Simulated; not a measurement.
# FeSb (Cmcm): equation of state

Computed with an electronic-structure code (DFT PBE, scalar-relativistic, plane waves, PAW, unless a step's input says otherwise).

These runs use a low cutoff (300 eV) and a coarse mesh on purpose, to show what cheap settings give: their numbers aren't properties of the material.

**1. The starting structure**

Symmetry: Cmcm, No. 63, orthorhombic system. Conventional cell: a = 4.085 Å, b = 6.978 Å, c = 5.089 Å, α = 90.00°, β = 90.00°, γ = 90.00°. Around Fe (site symmetry 2/m) lie 2 Fe at 2.54 Å and 6 Sb at 2.66 to 2.67 Å. Around Sb (site symmetry m2m) lie 6 Fe at 2.66 to 2.67 Å.

Structure file:

```xyz
8
Lattice="-4.0853 0.0000 0.0000 0.0000 0.0000 -5.0888 0.0000 -6.9775 0.0000" Properties=species:S:1:pos:R:3 pbc="T T T"
Fe    0.0000    0.0000    0.0000
Fe    0.0000    0.0000    2.5444
Sb    0.0000    2.3347    1.2722
Sb    2.0426    1.1541    3.8166
Fe   -2.0426   -3.4888    0.0000
Fe   -2.0426   -3.4888    2.5444
Sb   -2.0426   -1.1541    1.2722
Sb    0.0000   -2.3347    3.8166
```

This cell comes from an earlier session at PBE: 18.132 Å³/atom at 0.00 GPa, on a 4×4×4 mesh. The large moments point both ways and cancel.

Volume factors to run: 0.980, 1.020, 0.960, 1.040.

**2. At 0.980 of the relaxed volume**

File input.yaml:

```yaml
crystal:
  lattice:
    - [-4.0578696571, 0.0, 0.0]
    - [0.0, 0.0, -5.0546314779]
    - [0.0, -6.9307173711, 0.0]
  atoms:
    - { symbol: Fe, position: [0.0, 0.0, 0.0], spin: 2.08 }
    - { symbol: Fe, position: [0.0, -0.5, 0.0], spin: 2.08 }
    - { symbol: Sb, position: [0.0, -0.25, -0.3345986105] }
    - { symbol: Sb, position: [-0.5, -0.75, -0.1654013527] }
    - { symbol: Fe, position: [0.5, 0.0, 0.5], spin: -2.08 }
    - { symbol: Fe, position: [0.5, -0.5, 0.5], spin: -2.08 }
    - { symbol: Sb, position: [0.5, -0.25, 0.1654013527] }
    - { symbol: Sb, position: [0.0, -0.75, 0.3345986105] }
basis:
  ecutwfc: 300
  ecutrho_ratio: 4
kpoints:
  mp_grid: { grid: [4, 4, 4] }
hamiltonian:
  xc: pbe
scf:
  occupations: { method: gaussian, width: 0.05 }
output:
  forces: true
  stress: true
  eigenvalues: true
  populations: true
magnetization:
  spin_polarized: true
relax:
  f_tol: 0.01
  max_steps: 40
  cell: { stress_tol: 0.1, fix: [volume] }
```

Launch:

```sh
$ dft run input.yaml --threads 1 --pin off --max-ram 2560MiB --backend cpu --events-out ev --progress --plain --runs-dir out
```

Q: Estimate wall time and peak memory on 1 thread of Arm Neoverse V2, shared host.

About 7.8 min, with a peak of 0.62 GiB.
